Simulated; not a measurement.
# Ionisation of Ra⁴⁴⁺: one atom, several choices of relativity

One table from this session's results is given with a row withheld; the runs are named, their logs left out.

Program: a radial shooting solver on a logarithmic mesh, Libxc functionals. Level of theory: Kohn-Sham, PBE, spin-unpolarised, spherical densities. These are calculated values, not measurements, unless marked.

### The atom as given

| Item | Value |
| --- | --- |
| element | radium (Z = 88) |
| charge | +44 |
| electrons | 44 |
| configuration | [Kr] 4d8 |
| ion | Ra⁴⁵⁺, [Kr] 4d7 |
| choices | non-relativistic; scalar-relativistic; Dirac, 2j+1 shares; Dirac, low j first; scalar-relativistic, finite nucleus; Dirac, 2j+1 shares, finite nucleus; Dirac, c × 10; Dirac, c × 2; Dirac, c × 1.25 |

The first run:

Settings of this run:

```text
Z 88
configuration [Kr] 4d8
relativity non-relativistic
functional pbe,pbe
spin unpolarised
nucleus point
```

The run is started by

```sh
$ python run_ks.py task.json out
```

All runs below come from this command, one after another.

Steps of the session up to this table: non-relativistic: Ra⁴⁴⁺.

One of the session's tables, all rows but one given; the rest of the session is left out.

It belongs to the step «non-relativistic: Ra⁴⁴⁺». Sizes of the orbitals, from the radial functions (bohr):

| level | <r> | outermost maximum (interpolated) | 90 % within | nodes |
| --- | --- | --- | --- | --- |
| 2s | 0.07207 | 0.0618 | 0.110 | 1 |
| 2p | 0.06081 | 0.0479 | 0.0980 | 0 |
| 3s | ? | ? | ? | ? |
| 3p | 0.1691 | 0.156 | 0.251 | 1 |
| 3d | 0.1468 | 0.122 | 0.225 | 0 |
| 4s | 0.3554 | 0.349 | 0.501 | 3 |
| 4p | 0.3515 | 0.344 | 0.500 | 2 |
| 4d | 0.3396 | 0.328 | 0.494 | 1 |

Q: Estimate the row for 3s from the others.

The run gave: <r>: 0.1782; outermost maximum (interpolated): 0.167; 90 % within: 0.259; nodes: 2. In the column «<r>» it lies between 3p (0.1691) and 4d (0.3396).

Caveats from the session: Spin polarisation and multiplet splitting of open shells are left out at every level.

Run times: 18 timed runs behind this needed 0.07 to 0.11 s of wall time each (median 0.1 s), on one thread of Arm Neoverse V2. The hosts were shared with other jobs.
